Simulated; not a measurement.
# SiO2: the cost of one run

Method: DFT PBE, scalar-relativistic, plane waves, PAW.

## 1. Starting point

Symmetry: P4_2/mmc, No. 131, tetragonal system. The conventional cell has a = 4.823 Å, b = 4.823 Å, c = 8.481 Å, α = 90.00°, β = 90.00°, γ = 90.00°. Si (site symmetry mmm) has 4 O at 1.61 Å as nearest neighbours. Around Si (site symmetry -4m2) lie 4 O at 1.61 Å. O (site symmetry m) has 2 Si at 1.61 Å as nearest neighbours.

Coordinates:

```cif
data_structure
_symmetry_space_group_name_H-M 'P4_2/mmc'
_symmetry_Int_Tables_number 131
_cell_length_a 4.8233
_cell_length_b 4.8233
_cell_length_c 8.4808
_cell_angle_alpha 90.000
_cell_angle_beta 90.000
_cell_angle_gamma 90.000
_cell_volume 197.30
loop_
_atom_site_label
_atom_site_type_symbol
_atom_site_symmetry_multiplicity
_atom_site_Wyckoff_symbol
_atom_site_fract_x
_atom_site_fract_y
_atom_site_fract_z
_atom_site_occupancy
Si1 Si 2 d 0.50000 0.00000 0.00000 1
Si2 Si 2 e 0.00000 0.00000 0.25000 1
O1 O 8 o 0.25000 0.00000 0.12500 1
```

The cell is invented: 4-connected net, bridging atoms on its edges (P4_2/mmc, No. 131). The dimensions are guesses.

## 2. The guess as it stands, on a coarse mesh

Contents of input.yaml:

```yaml
crystal:
  lattice:
    - [4.82332697, 0.0, 0.0]
    - [0.0, 4.82332697, 0.0]
    - [0.0, 0.0, 8.48075036]
  atoms:
    - { symbol: Si, position: [0.5, 0.0, 0.0] }
    - { symbol: Si, position: [0.0, 0.5, 0.5] }
    - { symbol: Si, position: [0.0, 0.0, 0.25] }
    - { symbol: Si, position: [0.0, 0.0, 0.75] }
    - { symbol: O, position: [0.25, 0.0, 0.125] }
    - { symbol: O, position: [0.75, 0.0, 0.125] }
    - { symbol: O, position: [0.25, 0.0, 0.875] }
    - { symbol: O, position: [0.75, 0.0, 0.875] }
    - { symbol: O, position: [0.0, 0.25, 0.375] }
    - { symbol: O, position: [0.0, 0.75, 0.375] }
    - { symbol: O, position: [0.0, 0.25, 0.625] }
    - { symbol: O, position: [0.0, 0.75, 0.625] }
basis:
  ecutwfc: 420
kpoints:
  mp_grid: { grid: [4, 4, 2] }
hamiltonian:
  xc: pbe
scf:
  occupations: { method: gaussian, width: 0.1 }
  lower_state_search: "off"
output:
  forces: true
  stress: true
  eigenvalues: true
```

Command:

```sh
> dft run input.yaml --threads 1 --pin off --max-ram 2560MiB --backend cpu --events-out ev --progress --plain --runs-dir out
```

**Question.** How long does this run take on 1 thread of Intel Xeon Platinum 8259CL at 2.50GHz (Skylake/Cascade Lake), shared host, and how much memory does it need?

About 5.6 s, with a peak of 0.45 GiB.
